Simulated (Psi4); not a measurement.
# UCAM-LDA0/def2-TZVPP (core potential) run of PbS (SMILES [S][Pb])

What is the energy change on altering one bond length of PbS at UCAM-LDA0/def2-TZVPP (core potential)? 

The calculation is run with Psi4 1.11.

2 further runs of the same task are left out: 1 that didn't finish, 1 set aside as unsound or not needed.

## Step 1: The system as given

PbS: 2 atoms, total charge 0, spin state singlet. As SMILES, `[S][Pb]`. The bond length is the measured one.

Bond lengths: S1–Pb2 2.287 Å.

## Step 2: The energy at UCAM-LDA0/def2-TZVPP (core potential)

File job.dat:

```
memory 1.6 GB

molecule system {
  S
  Pb 1 R2

  R2 = 2.286863
}

set globals {
  basis     def2-TZVPP
  reference uks
  scf_type  pk
}

E, wfn = energy("cam-lda0", return_wfn=True)
```

Command:

```console
psi4 -n 1 job.dat job.out
```

job.out (excerpt; [...] marks lines left out):

```text
[...]
    !!!  WARNING: ECP capability is in beta. Please check occupations closely.  !!!
[...]
  Running in c2v symmetry.
[...]
  Nuclear repulsion =   81.452355543747046
[...]
  Multiplicity = 1
[...]
  Nalpha       = 19
  Nbeta        = 19
[...]
    Number of basis functions: 92
[...]
    0.2500   Short-range LDA exchange with error function kernel (erfc) [omega = 0.3333]
[...]
 WARNING: Atomic UHF is not converging! Try casting from a smaller basis or call Rob at CCMST.
   -------------------------
[...]
   @UKS iter   1:  -590.03432440161293   -1.23687e+00   1.31718e-02 ADIIS/DIIS
[...]
   @UKS iter  10:  -590.22659138007464   -2.69245e-09   2.34533e-07 DIIS
[...]
   @S^2 Observed:               -1.065814104E-14
[...]
    Orbital Energies [Eh]
    ---------------------
    Alpha Occupied:
       1A1   -88.803517     2A1    -7.993175     3A1    -5.952661
       1B2    -5.951915     1B1    -5.951915     4A1    -5.613596
       2B2    -3.439990     2B1    -3.439990     5A1    -3.429828
       6A1    -0.937030     7A1    -0.933697     1A2    -0.933694
       3B2    -0.925613     3B1    -0.925613     8A1    -0.723752
       9A1    -0.530873    10A1    -0.303491     4B2    -0.294684
       4B1    -0.294684
    Alpha Virtual:
       5B1    -0.078520     5B2    -0.078520    11A1     0.022028
       6B2     0.107258     6B1     0.107258    12A1     0.146566
[...]
  @UKS Final Energy:  -590.22659138007464
   => Energetics <=
    Nuclear Repulsion Energy =             81.4523555437470463
    One-Electron Energy =               -1049.0054025746105708
    Two-Electron Energy =                 406.5055460665736859
    DFT Exchange-Correlation Energy =     -29.1790904157848310
    Empirical Dispersion Energy =           0.0000000000000000
    VV10 Nonlocal Energy =                  0.0000000000000000
    Total Energy =                       -590.2265913800746375
[...]
 Multipole Moments:
 ------------------------------------------------------------------------------------
     Multipole            Electronic (a.u.)      Nuclear  (a.u.)        Total (a.u.)
 ------------------------------------------------------------------------------------
 L = 1.  Multiply by 2.5417464519 to convert [e a0] to [Debye]
 Dipole X            :          0.0000000            0.0000000            0.0000000
 Dipole Y            :          0.0000000            0.0000000            0.0000000
 Dipole Z            :         48.9372695          -47.2633245            1.6739450
 Magnitude           :                                                    1.6739450
[...]
```

It took 8.7 s on 1 thread of Intel Xeon Platinum 8259CL at 2.50GHz (Skylake/Cascade Lake), shared host; peak memory 0.44 GiB.

## Step 3: The distorted shape

File job.inp:

```
memory 1600 MB

molecule system {
  0 1
  S
  Pb 1 r2

  r2 = 2.0582
  units angstrom
  symmetry c1
}

set basis def2-TZVPP
set reference uks
set scf_type pk
set guess_mix true

energy_value, wavefunction = energy('cam-lda0', return_wfn=True)
print_variables()
```

Command:

```console
psi4 -n 1 job.inp job.out
```

job.out (excerpt; [...] marks lines left out):

```text
[...]
    !!!  WARNING: ECP capability is in beta. Please check occupations closely.  !!!
[...]
  Running in c1 symmetry.
[...]
  Nuclear repulsion =   90.501592729491804
[...]
  Multiplicity = 1
[...]
  Nalpha       = 19
  Nbeta        = 19
[...]
    Number of basis functions: 92
[...]
    0.2500   Short-range LDA exchange with error function kernel (erfc) [omega = 0.3333]
[...]
   @UKS iter   1:  -589.96536338889041   -1.17793e+00   8.17408e-03 DIIS/ADIIS
[...]
   @UKS iter  12:  -590.20475544747489   -8.69466e-09   6.79246e-07 DIIS
[...]
   @S^2 Observed:                1.632390223E-09
[...]
    Orbital Energies [Eh]
    ---------------------
    Alpha Occupied:
       1A    -88.805412     2A     -8.001010     3A     -5.960279
       4A     -5.959170     5A     -5.959169     6A     -5.603547
       7A     -3.429504     8A     -3.429504     9A     -3.422646
      10A     -0.956945    11A     -0.923348    12A     -0.923347
      13A     -0.920972    14A     -0.920971    15A     -0.746825
      16A     -0.517915    17A     -0.318750    18A     -0.318749
      19A     -0.300500
    Alpha Virtual:
      20A     -0.061445    21A     -0.061444    22A      0.043987
      23A      0.107596    24A      0.107596    25A      0.167626
[...]
  @UKS Final Energy:  -590.20475544747489
   => Energetics <=
    Nuclear Repulsion Energy =             90.5015927294918043
    One-Electron Energy =               -1066.9379026852197967
    Two-Electron Energy =                 415.4773833751478378
    DFT Exchange-Correlation Energy =     -29.2458288668947617
    Empirical Dispersion Energy =           0.0000000000000000
    VV10 Nonlocal Energy =                  0.0000000000000000
    Total Energy =                       -590.2047554474748949
[...]
 Multipole Moments:
 ------------------------------------------------------------------------------------
     Multipole            Electronic (a.u.)      Nuclear  (a.u.)        Total (a.u.)
 ------------------------------------------------------------------------------------
 L = 1.  Multiply by 2.5417464519 to convert [e a0] to [Debye]
 Dipole X            :          0.0000046            0.0000000            0.0000046
 Dipole Y            :          0.0000161            0.0000000            0.0000161
 Dipole Z            :         43.6822837          -42.5374736            1.1448101
 Magnitude           :                                                    1.1448101
[...]
```

Wall time 9.3 s (1 thread of Intel Xeon Platinum 8259CL at 2.50GHz (Skylake/Cascade Lake), shared host); peak memory 0.45 GiB.

## Step 4: Outcome

At UCAM-LDA0/def2-TZVPP (core potential):

| quantity | value |
| --- | --- |
| first shape: total energy | -590.22659 Eh |
| first shape: dipole moment | 4.25 D |
| first shape: HOMO energy | -8.02 eV |
| first shape: LUMO energy | -2.14 eV |
| first shape: HOMO–LUMO gap | 5.88 eV |
| distorted shape: total energy | -590.20476 Eh |
| distorted shape: dipole moment | 2.91 D |
| distorted shape: HOMO energy | -8.18 eV |
| distorted shape: LUMO energy | -1.67 eV |
| distorted shape: HOMO–LUMO gap | 6.51 eV |
| energy change with the S1–Pb2 bond shortened from 2.287 to 2.058 Å | 0.594 eV |

With the S1–Pb2 bond shortened from 2.287 to 2.058 Å the energy rises by 0.59 eV (57.3 kJ/mol). The first shape isn't relaxed at this level, so the change isn't measured from a minimum.
